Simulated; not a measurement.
**SnSe: levels at named points**

Aim: the band edges of SnSe at several levels of theory, all at one geometry, and what each level costs.

Computed with an electronic-structure code (DFT PBEsol, scalar-relativistic, plane waves, PAW, unless a step's input says otherwise).

That is the level of the relaxation; later steps name their own.

**1. The system as given**

Symmetry: Fm-3m, No. 225, cubic system. Conventional cell: a = 5.946 Å, b = 5.946 Å, c = 5.946 Å, α = 90.00°, β = 90.00°, γ = 90.00°. Around Sn (site symmetry m-3m) lie 6 Se at 2.97 Å. Se (site symmetry m-3m) is surrounded by 6 Sn at 2.97 Å.

Coordinates:

```cif
data_structure
_symmetry_space_group_name_H-M 'Fm-3m'
_symmetry_Int_Tables_number 225
_cell_length_a 5.9455
_cell_length_b 5.9455
_cell_length_c 5.9455
_cell_angle_alpha 90.000
_cell_angle_beta 90.000
_cell_angle_gamma 90.000
_cell_volume 210.17
loop_
_atom_site_label
_atom_site_type_symbol
_atom_site_symmetry_multiplicity
_atom_site_Wyckoff_symbol
_atom_site_fract_x
_atom_site_fract_y
_atom_site_fract_z
_atom_site_occupancy
Sn1 Sn 4 a 0.00000 0.00000 0.00000 1
Se1 Se 4 b 0.50000 0.00000 0.00000 1
```

This cell was relaxed beforehand with the same method: volume 26.27 Å³/atom, gap on the mesh 0.75 eV.

**2. The run at PBEsol, 250 eV and coarse mesh**

Contents of input.yaml:

```yaml
crystal:
  lattice:
    - [0.0, 2.9727546662, 2.9727546662]
    - [2.9727546662, 0.0, 2.9727546662]
    - [2.9727546662, 2.9727546662, 0.0]
  atoms:
    - { symbol: Sn, position: [0.0, 0.0, 0.0] }
    - { symbol: Se, position: [0.5, 0.5, 0.5] }
basis:
  ecutwfc: 250
kpoints:
  mp_grid: { grid: [4, 4, 4] }
  band_path:
    path:
      - [0.0, 0.0, 0.0]
      - [0.5, 0.0, 0.5]
      - [0.625, 0.25, 0.625]
      - [0.375, 0.375, 0.75]
      - [0.5, 0.5, 0.5]
      - [0.5, 0.25, 0.75]
      - [-0.0625, -0.057983, 0.491292]
      - [-0.066406, -0.03776, 0.472168]
    npoints: 1
hamiltonian:
  xc: pbesol
scf:
  occupations: { method: gaussian, width: 0.02 }
  n_extra_bands: 4
output:
  forces: true
  stress: true
  eigenvalues: true
```

The run is started by

```sh
$ dft run input.yaml --threads 2 --pin off --max-ram 5120MiB --backend cpu --events-out ev --progress --plain --runs-dir out
```

Standard output (excerpt; [...] marks lines left out):

```text
Warning: basis.ecutwfc = 250 eV is below the records' recommended 420 eV, and the density's cutoff is lower with it unless basis.ecutrho_ratio is high enough to keep the records' density cutoff: compare with a run at a higher cutoff
Warning: RAYON_NUM_THREADS=2 ignored (pool sized by the plan → 2); use --threads N
scf.n_extra_bands = 4 over 15 filled bands (N_el = 30.0): the run solves 19 bands
[...]
Pseudopotentials: kind: paw
Pseudopotential: Sn, paw, valence charge 14, recommended cutoff 420 eV (normal), Sn.paw
Pseudopotential: Se, paw, valence charge 16, recommended cutoff 420 eV (normal), Se.paw
Functional definition: PBEsol
[...]
Crystal: 2 atoms, lattice volume = 52.542 Å³
Basis set: ecut = 250 eV, 459 PW (Γ), exchange–correlation on 48×48×48 points (8 copies of the dense FFT grid, shifted against one another)
Bands: 19, of which v1, the nominal top of the filled ones, is band 15 counted from 1 (14 counted from 0)
Symmetry: 48 space group operations
Space group: Fm-3m (ITA 225), of the structure as read, at distance tolerance 3.7e-5 Å
k-points: 8 of 64
[...]
SCF iter   1: F=—  HF=-11374.168046 eV  |F-HF|=—  |Δ(HF+E_count)|=         —  Δρ=8.88e-3  dr2=3.27e-2  ethr=1.77e-3  ⟨swp⟩=5.2  Hψ=653  notcnv=0
[...]
SCF iter   7: F=-11374.100613 eV  HF=-11374.100613 eV  |F-HF|=2.22e-10  |Δ(HF+E_count)|=   2.42e-8  Δρ=1.08e-6  dr2=2.43e-10  ethr=2.61e-10  ⟨swp⟩=2.1  Hψ=489  notcnv=0
[...]
NSCF: frozen V_eff on 8 k-points
SCF converged after 7 iterations
Free energy (F): -11374.100613 eV
[...]
E sigma→0 (E₀):  -11374.100613 eV
Fermi energy:    9.732297 eV
[...]
--- Forces (eV/Å), atoms counted from 1 ---
  atom   1  Sn    -0.00000000     0.00000000    -0.00000000
  atom   2  Se    -0.00000000     0.00000000     0.00000000
[...]
--- Stress (GPa, compression-positive) ---
       -1.169945       0.000000       0.000000
        0.000000      -1.169945      -0.000000
        0.000000       0.000000      -1.169945
  P = ⅓ Tr σ = -1.1699 GPa (-11.699 kbar)
--- Band table (eV; the first three rows and the last of 8) ---
  k-point 0: bands = ["-39.2096", "-39.2096", "-39.2096", "-39.2078", "-39.2078", "-12.2513", "-12.2513", "-12.2467", "-12.2467", "-12.2467", "-4.7376", "4.4241", "7.1383", "7.1383", "7.1383", "13.9268", "13.9268", "13.9268", "15.3136"]
[...]
```

It took 0.41 s on 2 threads of Intel Xeon 6975P-C (Granite Rapids), shared host; peak memory 0.34 GiB.

Levels at named points, in eV from the top of the last band filled by count:

| point | band 13 | band 14 | band 15 | band 16 | band 17 | band 18 |
| --- | --- | --- | --- | --- | --- | --- |
| Γ | -2.44 | -2.44 | -2.44 | 4.34 | 4.34 | 4.34 |
| X | -5.90 | -3.96 | -3.96 | 2.69 | 5.41 | 5.41 |
| U | -5.47 | -3.47 | -2.71 | 3.13 | 3.60 | 5.14 |
| K | -5.47 | -3.47 | -2.71 | 3.13 | 3.60 | 5.14 |
| L | -2.21 | -2.21 | -0.23 | 0.53 | 1.11 | 1.11 |
| W | -5.09 | -5.09 | -0.96 | 1.40 | 4.65 | 4.65 |
| top* | -2.57 | -2.24 | 0.00 | 0.04 | 1.19 | 1.87 |
| bottom* | -2.49 | -2.28 | -0.01 | 0.02 | 1.23 | 1.76 |

* Points where the relaxation's level has its edges, typed into the path; another level's edges can lie beside them.

**3. The run at LDA**

Changes to input.yaml since step 2:

```diff
@@ -9,5 +9,5 @@
 basis:
-  ecutwfc: 250
+  ecutwfc: 420
 kpoints:
-  mp_grid: { grid: [4, 4, 4] }
+  mp_grid: { grid: [8, 8, 8] }
   band_path:
@@ -24,3 +24,3 @@
 hamiltonian:
-  xc: pbesol
+  xc: lda
 scf:
```

The run is started by

```sh
$ dft run input.yaml --threads 2 --pin off --max-ram 5120MiB --backend cpu --events-out ev --progress --plain --runs-dir out
```

Standard output:

```text
Warning: RAYON_NUM_THREADS=2 ignored (pool sized by the plan → 2); use --threads N
scf.n_extra_bands = 4 over 15 filled bands (N_el = 30.0): the run solves 19 bands
Engine: dft, x86_64-unknown-linux-gnu
Pseudopotentials: kind: paw
Pseudopotential: Sn, paw, valence charge 14, recommended cutoff 420 eV (normal), Sn.paw
Pseudopotential: Se, paw, valence charge 16, recommended cutoff 420 eV (normal), Se.paw
Functional definition: SPW92
  exchange = slater_x
  correlation = pw_c
Crystal: 2 atoms, lattice volume = 52.542 Å³
Basis set: ecut = 420 eV, 965 PW (Γ)
Bands: 19, of which v1, the nominal top of the filled ones, is band 15 counted from 1 (14 counted from 0)
Symmetry: 48 space group operations
Space group: Fm-3m (ITA 225), of the structure as read, at distance tolerance 3.7e-5 Å
k-points: 29 of 512
Non-local potential: Sn, projectors of the file, l = 0: 2, l = 1: 2, l = 2: 2, l = 3: 2
Non-local potential: Se, projectors of the file, l = 0: 2, l = 1: 2, l = 2: 3, l = 3: 1
PAW form: soft (Blöchl's): semilocal exchange-correlation on the pseudo side does not see the compensation charge
PAW frozen core: Sn, regenerated for the run's functional, and the local potential with it (the file was generated under x = pbe(κ = 0.804, μ = 0.2195149727645171), c = pbe(β = 0.06672455060314922))
PAW frozen core: Se, regenerated for the run's functional, and the local potential with it (the file was generated under x = pbe(κ = 0.804, μ = 0.2195149727645171), c = pbe(β = 0.06672455060314922))
PAW one-centre angular grid: Sn, 590 points (default); XC on 64 Gauss nodes
PAW one-centre angular grid: Se, 590 points (default); XC on 64 Gauss nodes
Initial density: superposition of atomic densities (neutral atoms: chi_scale 0, normalization atom), corrected by the library's trained network
Initial wavefunctions: pseudopotential atomic-orbital guess
Functional: x = slater, c = lda
SCF iter   1: F=—  HF=-11263.657809 eV  |F-HF|=—  |Δ(HF+E_count)|=         —  Δρ=5.23e-3  dr2=7.65e-3  ethr=1.77e-3  ⟨swp⟩=6.1  Hψ=2687  notcnv=0
preconditioner: auto → none  [insulator: Δε(μ)=0.747 eV  Ē_g=17.379 eV  σ=0.020 eV  W_gap=1.00  n_scr=14 (ndim 8)  ℏωp=22.9 eV  f_vac=0.011  D(μ)=0.00/eV (n_scr^D=0)  ε∞_Penn≈2.7]
SCF iter   2: F=—  HF=-11263.652955 eV  |F-HF|=—  |Δ(HF+E_count)|=   4.85e-3  Δρ=2.12e-3  dr2=1.01e-3  ethr=2.55e-5  ⟨swp⟩=2.0  Hψ=1165  notcnv=0
SCF iter   3: F=—  HF=-11263.652646 eV  |F-HF|=—  |Δ(HF+E_count)|=   3.09e-4  Δρ=4.29e-4  dr2=2.03e-4  ethr=3.35e-6  ⟨swp⟩=2.0  Hψ=950  notcnv=0
SCF iter   4: F=—  HF=-11263.652580 eV  |F-HF|=—  |Δ(HF+E_count)|=   6.53e-5  Δρ=1.79e-4  dr2=8.20e-6  ethr=6.76e-7  ⟨swp⟩=2.6  Hψ=882  notcnv=0
SCF iter   5: F=—  HF=-11263.652576 eV  |F-HF|=—  |Δ(HF+E_count)|=   4.01e-6  Δρ=2.90e-5  dr2=2.44e-7  ethr=2.73e-8  ⟨swp⟩=2.0  Hψ=986  notcnv=0
SCF iter   6: F=-11263.652576 eV  HF=-11263.652576 eV  |F-HF|=6.55e-9  |Δ(HF+E_count)|=   1.48e-7  Δρ=9.37e-6  dr2=2.81e-8  ethr=3.33e-10  ⟨swp⟩=5.5  Hψ=2538  notcnv=0
SCF 1 converged in 6 iterations: F = -11263.652576 eV  dr2 = 2.81e-8
NSCF: frozen V_eff on 8 k-points
SCF converged after 6 iterations
Free energy (F): -11263.652576 eV
Harris-Foulkes:  -11263.652576 eV  (|F-HF|=6.55e-9)
Internal energy: -11263.652576 eV  (E = F + TS)
E sigma→0 (E₀):  -11263.652576 eV
Fermi energy:    9.538702 eV
--- Per-component energies (eV) ---
  E_band       = -472.634581
  E_kinetic    = 305.601397
  E_local      = -3276.560076  (includes V_loc(G=0)·N_el)
  E_nonlocal   = -617.535616
  E_hartree    = 1724.984117
  E_xc         = -483.733877
  E_vxc        = -198.187319  (∫ρ·V_xc dr)
  E_paw        = -5818.295908  (= ΣΔE_a)
  E_vpaw       = -135.927414  (= ΣTr[D̂ρ^β])
  E_aug_tail   = -0.000571  (compensation charges beyond the density's cutoff)
  E_ewald      = -3100.754302
  E_core_change = 2.642261  (= ΣΔE_core)
  E_smearing   = -0.000000  (= −TS)
  E_closure    = 0.000000  (closes the sum)
  Σ components = -11263.652576   (vs F -11263.652576, Δ=0.00e0)
--- Forces (eV/Å), atoms counted from 1 ---
  atom   1  Sn     0.00000000    -0.00000000     0.00000000
  atom   2  Se    -0.00000000    -0.00000000     0.00000000
  max |Σ_I F_I| component: 2.47e-30 eV/Å
--- Stress (GPa, compression-positive) ---
       -1.518918       0.000000       0.000000
        0.000000      -1.518918      -0.000000
        0.000000       0.000000      -1.518918
  P = ⅓ Tr σ = -1.5189 GPa (-15.189 kbar)
--- Band table (eV; the first three rows and the last of 29) ---
  k-point 0: bands = ["-38.6290", "-38.6290", "-38.6269", "-38.6269", "-38.6269", "-12.1879", "-12.1879", "-12.1843", "-12.1843", "-12.1843", "-4.8585", "4.1836", "7.0255", "7.0255", "7.0255", "13.6520", "13.6520", "13.6520", "15.1379"]
  k-point 1: bands = ["-38.6290", "-38.6290", "-38.6269", "-38.6269", "-38.6269", "-12.1890", "-12.1890", "-12.1839", "-12.1824", "-12.1824", "-4.7414", "3.5539", "7.0465", "7.0465", "7.5175", "12.7452", "12.8925", "12.8925", "15.0984"]
  k-point 2: bands = ["-38.6290", "-38.6290", "-38.6269", "-38.6268", "-38.6268", "-12.1924", "-12.1924", "-12.1829", "-12.1771", "-12.1771", "-4.4243", "2.3969", "7.1183", "7.1183", "8.2865", "11.4315", "11.7020", "11.7020", "15.3961"]
  k-point 28: bands = ["-38.6290", "-38.6290", "-38.6268", "-38.6268", "-38.6267", "-12.2126", "-12.1870", "-12.1780", "-12.1780", "-12.1632", "-3.5016", "2.1799", "4.3702", "4.3702", "8.4928", "10.7349", "14.0841", "14.0841", "16.5897"]
```

Wall time 0.71 s (2 threads of Intel Xeon 6975P-C (Granite Rapids), shared host); peak memory 0.38 GiB.

Levels at named points, in eV from the top of the last band filled by count:

| point | band 13 | band 14 | band 15 | band 16 | band 17 | band 18 |
| --- | --- | --- | --- | --- | --- | --- |
| Γ | -2.38 | -2.38 | -2.38 | 4.25 | 4.25 | 4.25 |
| X | -5.84 | -3.91 | -3.91 | 2.77 | 5.35 | 5.35 |
| U | -5.41 | -3.41 | -2.69 | 3.14 | 3.55 | 5.15 |
| K | -5.41 | -3.41 | -2.69 | 3.14 | 3.55 | 5.15 |
| L | -2.11 | -2.11 | -0.24 | 0.54 | 1.06 | 1.06 |
| W | -5.03 | -5.03 | -0.91 | 1.33 | 4.68 | 4.68 |
| top* | -2.49 | -2.15 | 0.00 | 0.03 | 1.14 | 1.83 |
| bottom* | -2.41 | -2.19 | -0.01 | 0.02 | 1.18 | 1.72 |

* Points where the relaxation's level has its edges, typed into the path; another level's edges can lie beside them.

**4. The run at PBE0**

Changes to input.yaml since step 3:

```diff
@@ -11,3 +11,3 @@
 kpoints:
-  mp_grid: { grid: [8, 8, 8] }
+  mp_grid: { grid: [6, 6, 6] }
   band_path:
@@ -24,9 +24,7 @@
 hamiltonian:
-  xc: lda
+  xc: pbe0
 scf:
-  occupations: { method: gaussian, width: 0.02 }
+  occupations: { method: fixed }
   n_extra_bands: 4
 output:
-  forces: true
-  stress: true
   eigenvalues: true
```

The run is started by

```sh
$ dft run input.yaml --threads 2 --pin off --max-ram 5120MiB --backend cpu --events-out ev --progress --plain --runs-dir out
```

Standard output:

```text
Warning: RAYON_NUM_THREADS=2 ignored (pool sized by the plan → 2); use --threads N
scf.n_extra_bands = 4 over 15 filled bands (N_el = 30.0): the run solves 19 bands
Engine: dft, x86_64-unknown-linux-gnu
Pseudopotentials: kind: paw
Pseudopotential: Sn, paw, valence charge 14, recommended cutoff 420 eV (normal), Sn.paw
Pseudopotential: Se, paw, valence charge 16, recommended cutoff 420 eV (normal), Se.paw
Functional definition: PBE0
  parameter a = 0.25
  parameter kappa = 0.804
  parameter beta = 0.06672455060314922
  exchange = (1 - a)*pbe_x(kappa = kappa, mu = beta*pi^2/3) + a*exact_x
  correlation = pbe_c(beta = beta)
davidson cushion auto → on  (no smearing: the cushion is to keep the highest requested band from converging to the state above it; pin scf.eigensolver.cushion to override)
Crystal: 2 atoms, lattice volume = 52.542 Å³
Basis set: ecut = 420 eV, 965 PW (Γ)
Bands: 19, of which v1, the nominal top of the filled ones, is band 15 counted from 1 (14 counted from 0)
Symmetry: 48 space group operations
Space group: Fm-3m (ITA 225), of the structure as read, at distance tolerance 3.7e-5 Å
k-points: 16 of 216
Non-local potential: Sn, projectors of the file, l = 0: 2, l = 1: 2, l = 2: 2, l = 3: 2
Non-local potential: Se, projectors of the file, l = 0: 2, l = 1: 2, l = 2: 3, l = 3: 1
PAW form: soft (Blöchl's): semilocal exchange-correlation on the pseudo side does not see the compensation charge
PAW frozen core: Sn, regenerated for the run's functional, and the local potential with it (the file was generated under x = pbe(κ = 0.804, μ = 0.2195149727645171), c = pbe(β = 0.06672455060314922))
PAW frozen core: Se, regenerated for the run's functional, and the local potential with it (the file was generated under x = pbe(κ = 0.804, μ = 0.2195149727645171), c = pbe(β = 0.06672455060314922))
PAW one-centre angular grid: Sn, 590 points (default); XC on 64 Gauss nodes
PAW one-centre angular grid: Se, 590 points (default); XC on 64 Gauss nodes
Initial density: superposition of atomic densities (neutral atoms: chi_scale 0, normalization atom), corrected by the library's trained network
Initial wavefunctions: pseudopotential atomic-orbital guess
Functional: x = pbe(κ = 0.804, μ = 0.2195149727645171), c = pbe(β = 0.06672455060314922), warm-up for x = 0.75 pbe(κ = 0.804, μ = 0.2195149727645171) + 0.25 exact, c = pbe(β = 0.06672455060314922)
SCF iter   1: F=—  HF=-11494.157830 eV  |F-HF|=—  |Δ(HF+E_count)|=         —  Δρ=1.08e-3  dr2=8.39e-4  ethr=1.77e-3  ⟨swp⟩=7.9  Hψ=1252  notcnv=0
preconditioner: auto → none  [insulator: Δε(μ)=0.753 eV  Ē_g=17.551 eV  n_scr=14 (ndim 8)  ℏωp=22.9 eV  f_vac=0.011]
SCF iter   2: F=—  HF=-11494.158224 eV  |F-HF|=—  |Δ(HF+E_count)|=   3.94e-4  Δρ=4.57e-4  dr2=1.17e-4  ethr=2.80e-6  ⟨swp⟩=4.9  Hψ=1167  notcnv=0  defer=1
SCF iter   3: F=-11494.158236 eV  HF=-11494.158215 eV  |F-HF|=2.11e-5  |Δ(HF+E_count)|=   9.33e-6  Δρ=2.33e-4  dr2=1.23e-5  ethr=3.90e-7  ⟨swp⟩=4.0  Hψ=812  notcnv=0
SCF 1 stopped early in 3 iterations: F = -11494.158236 eV  dr2 = 1.23e-5
Initial density: handed on by an earlier stage of this run
Initial wavefunctions: those handed on with the density
Functional: x = 0.75 pbe(κ = 0.804, μ = 0.2195149727645171) + 0.25 exact, c = pbe(β = 0.06672455060314922)
Frozen-core exchange: fock
SCF iter   1: F=—  HF=-11498.799061 eV  |F-HF|=—  |Δ(HF+E_count)|=         —  Δρ=4.53e-3  dr2=1.22e-2  ethr=4.10e-7  ⟨swp⟩=7.6  Hψ=1606  notcnv=0
preconditioner: auto → none  [insulator: Δε(μ)=0.905 eV  Ē_g=11.568 eV  n_scr=14 (ndim 8)  ℏωp=16.2 eV  f_vac=0.009]
SCF iter   2: F=—  HF=-11498.791600 eV  |F-HF|=—  |Δ(HF+E_count)|=   7.46e-3  Δρ=2.18e-3  dr2=2.58e-3  ethr=4.10e-7  ⟨swp⟩=4.5  Hψ=1211  notcnv=0
SCF iter   3: F=—  HF=-11498.791156 eV  |F-HF|=—  |Δ(HF+E_count)|=   4.44e-4  Δρ=7.43e-4  dr2=1.65e-3  ethr=4.10e-7  ⟨swp⟩=4.0  Hψ=941  notcnv=0
SCF iter   4: F=—  HF=-11498.799734 eV  |F-HF|=—  |Δ(HF+E_count)|=   8.58e-3  Δρ=7.93e-4  dr2=4.85e-4  ethr=4.10e-7  ⟨swp⟩=4.1  Hψ=1275  notcnv=0
iter 5 solved again at ethr=9.96e-9 eV; its pass at ethr=4.10e-7 eV (dr2=2.99e-6 eV) is discarded
SCF iter   5: F=—  HF=-11498.799564 eV  |F-HF|=—  |Δ(HF+E_count)|=   1.70e-4  Δρ=1.05e-4  dr2=6.31e-5  ethr=9.96e-9  ⟨swp⟩=3.2  Hψ=1637  notcnv=0
SCF iter   6: F=—  HF=-11498.799828 eV  |F-HF|=—  |Δ(HF+E_count)|=   2.64e-4  Δρ=1.48e-4  dr2=2.30e-5  ethr=9.96e-9  ⟨swp⟩=4.1  Hψ=1181  notcnv=0
SCF iter   7: F=-11498.799822 eV  HF=-11498.799822 eV  |F-HF|=7.29e-9  |Δ(HF+E_count)|=   5.67e-6  Δρ=2.27e-5  dr2=3.83e-6  ethr=9.96e-9  ⟨swp⟩=3.3  Hψ=898  notcnv=0
SCF 2 stopped early in 7 iterations: F = -11498.799822 eV  dr2 = 3.83e-6
hybrid outer 1: dexx = +1.038e-2 eV, tail = 8.92e-5 eV
Frozen-core exchange: fock
SCF iter   1: F=—  HF=-11498.799763 eV  |F-HF|=—  |Δ(HF+E_count)|=         —  Δρ=3.41e-5  dr2=7.69e-7  ethr=1.49e-6  ⟨swp⟩=2.6  Hψ=681  notcnv=0
preconditioner: auto → none  [insulator: Δε(μ)=0.847 eV  Ē_g=11.558 eV  n_scr=14 (ndim 8)  ℏωp=16.2 eV  f_vac=0.009]
SCF iter   2: F=—  HF=-11498.799764 eV  |F-HF|=—  |Δ(HF+E_count)|=   1.49e-6  Δρ=2.33e-5  dr2=3.88e-7  ethr=1.65e-9  ⟨swp⟩=4.9  Hψ=1242  notcnv=0
SCF iter   3: F=-11498.799765 eV  HF=-11498.799765 eV  |F-HF|=3.71e-10  |Δ(HF+E_count)|=   9.71e-7  Δρ=6.79e-6  dr2=2.28e-8  ethr=3.43e-10  ⟨swp⟩=4.1  Hψ=1006  notcnv=0
SCF 3 converged in 3 iterations: F = -11498.799765 eV  dr2 = 2.28e-8
hybrid outer 2: dexx = +1.168e-6 eV, tail = 7.44e-8 eV, Δε = 4.56e-3 eV (about 2.64e-4 eV left of the loop's levels)
NSCF: frozen V_eff on 8 k-points
hybrid SCF converged: 2 outer / 10 inner (+3 warm-up), last move |dexx| = 1.17e-6 eV, tail = 7.44e-8 eV
Stability not checked: this state was not tested for a lower state beside it, because the functional holds exact exchange (a hybrid, or Hartree-Fock), whose exchange loop this test does not read (fock_operator; see scf.lower_state_search)
Free energy (F): -11498.799765 eV
Frozen-core exchange: fock
Harris-Foulkes:  -11498.799765 eV  (|F-HF|=3.71e-10)
Internal energy: -11498.799765 eV  (E = F + TS)
E sigma→0 (E₀):  -11498.799765 eV
Fermi energy:    9.595330 eV
--- Per-component energies (eV) ---
  E_band       = -549.210436
  E_kinetic    = 302.623390
  E_local      = -3260.534069  (includes V_loc(G=0)·N_el)
  E_nonlocal   = -629.898522
  E_hartree    = 1725.931725
  E_xc         = -373.804098
  E_vxc        = -150.803678  (∫ρ·V_xc dr)
  E_exx        = -116.710166  (= α·E_x^exact, valence–valence)
  E_paw        = -6044.829914  (= ΣΔE_a)
  E_vpaw       = -29.041532  (= ΣTr[D̂ρ^β])
  E_aug_tail   = -0.000566  (compensation charges beyond the density's cutoff)
  E_ewald      = -3100.754302
  E_core_change = -0.823244  (= ΣΔE_core)
  E_smearing   = -0.000000  (= −TS)
  E_closure    = 0.000000  (closes the sum)
  Σ components = -11498.799765   (vs F -11498.799765, Δ=-1.82e-12)
--- Band table (eV; the first three rows and the last of 16) ---
  k-point 0: bands = ["-42.7301", "-42.7301", "-42.7258", "-42.7258", "-42.7258", "-14.8618", "-14.8618", "-14.8515", "-14.8515", "-14.8515", "-6.6684", "3.7658", "6.3777", "6.3777", "6.3777", "15.0002", "15.0002", "15.0002", "16.1828"]
  k-point 1: bands = ["-42.7301", "-42.7301", "-42.7258", "-42.7258", "-42.7257", "-14.8641", "-14.8641", "-14.8510", "-14.8485", "-14.8485", "-6.4377", "2.4429", "6.4262", "6.4262", "7.4649", "13.4177", "13.6072", "13.6072", "16.2337"]
  k-point 2: bands = ["-42.7300", "-42.7300", "-42.7257", "-42.7257", "-42.7257", "-14.8696", "-14.8696", "-14.8500", "-14.8415", "-14.8415", "-5.8766", "0.6370", "6.5755", "6.5755", "8.7747", "11.5465", "11.9629", "11.9629", "17.2152"]
  k-point 15: bands = ["-42.7300", "-42.7300", "-42.7257", "-42.7257", "-42.7256", "-14.8923", "-14.8594", "-14.8527", "-14.8385", "-14.8312", "-5.1305", "1.4506", "2.9452", "3.9871", "7.0664", "13.0015", "14.2610", "16.1408", "16.9486"]
```

Wall time 51 s (2 threads of Intel Xeon 6975P-C (Granite Rapids), shared host); peak memory 2 GiB.

Levels at named points, in eV from the top of the last band filled by count:

| point | band 13 | band 14 | band 15 | band 16 | band 17 | band 18 |
| --- | --- | --- | --- | --- | --- | --- |
| Γ | -3.36 | -3.36 | -3.36 | 5.26 | 5.26 | 5.26 |
| X | -7.21 | -5.05 | -5.05 | 3.31 | 6.48 | 6.48 |
| U | -6.74 | -4.47 | -3.45 | 3.88 | 4.36 | 5.98 |
| K | -6.74 | -4.47 | -3.45 | 3.88 | 4.36 | 5.98 |
| L | -3.06 | -3.06 | -0.14 | 0.71 | 1.57 | 1.57 |
| W | -6.31 | -6.31 | -1.54 | 1.94 | 5.55 | 5.55 |
| top* | -3.45 | -3.09 | -0.02 | 0.23 | 1.65 | 2.46 |
| bottom* | -3.37 | -3.13 | 0.00 | 0.20 | 1.70 | 2.33 |

* Points where the relaxation's level has its edges, typed into the path; another level's edges can lie beside them.

[end of part 1 of 2]
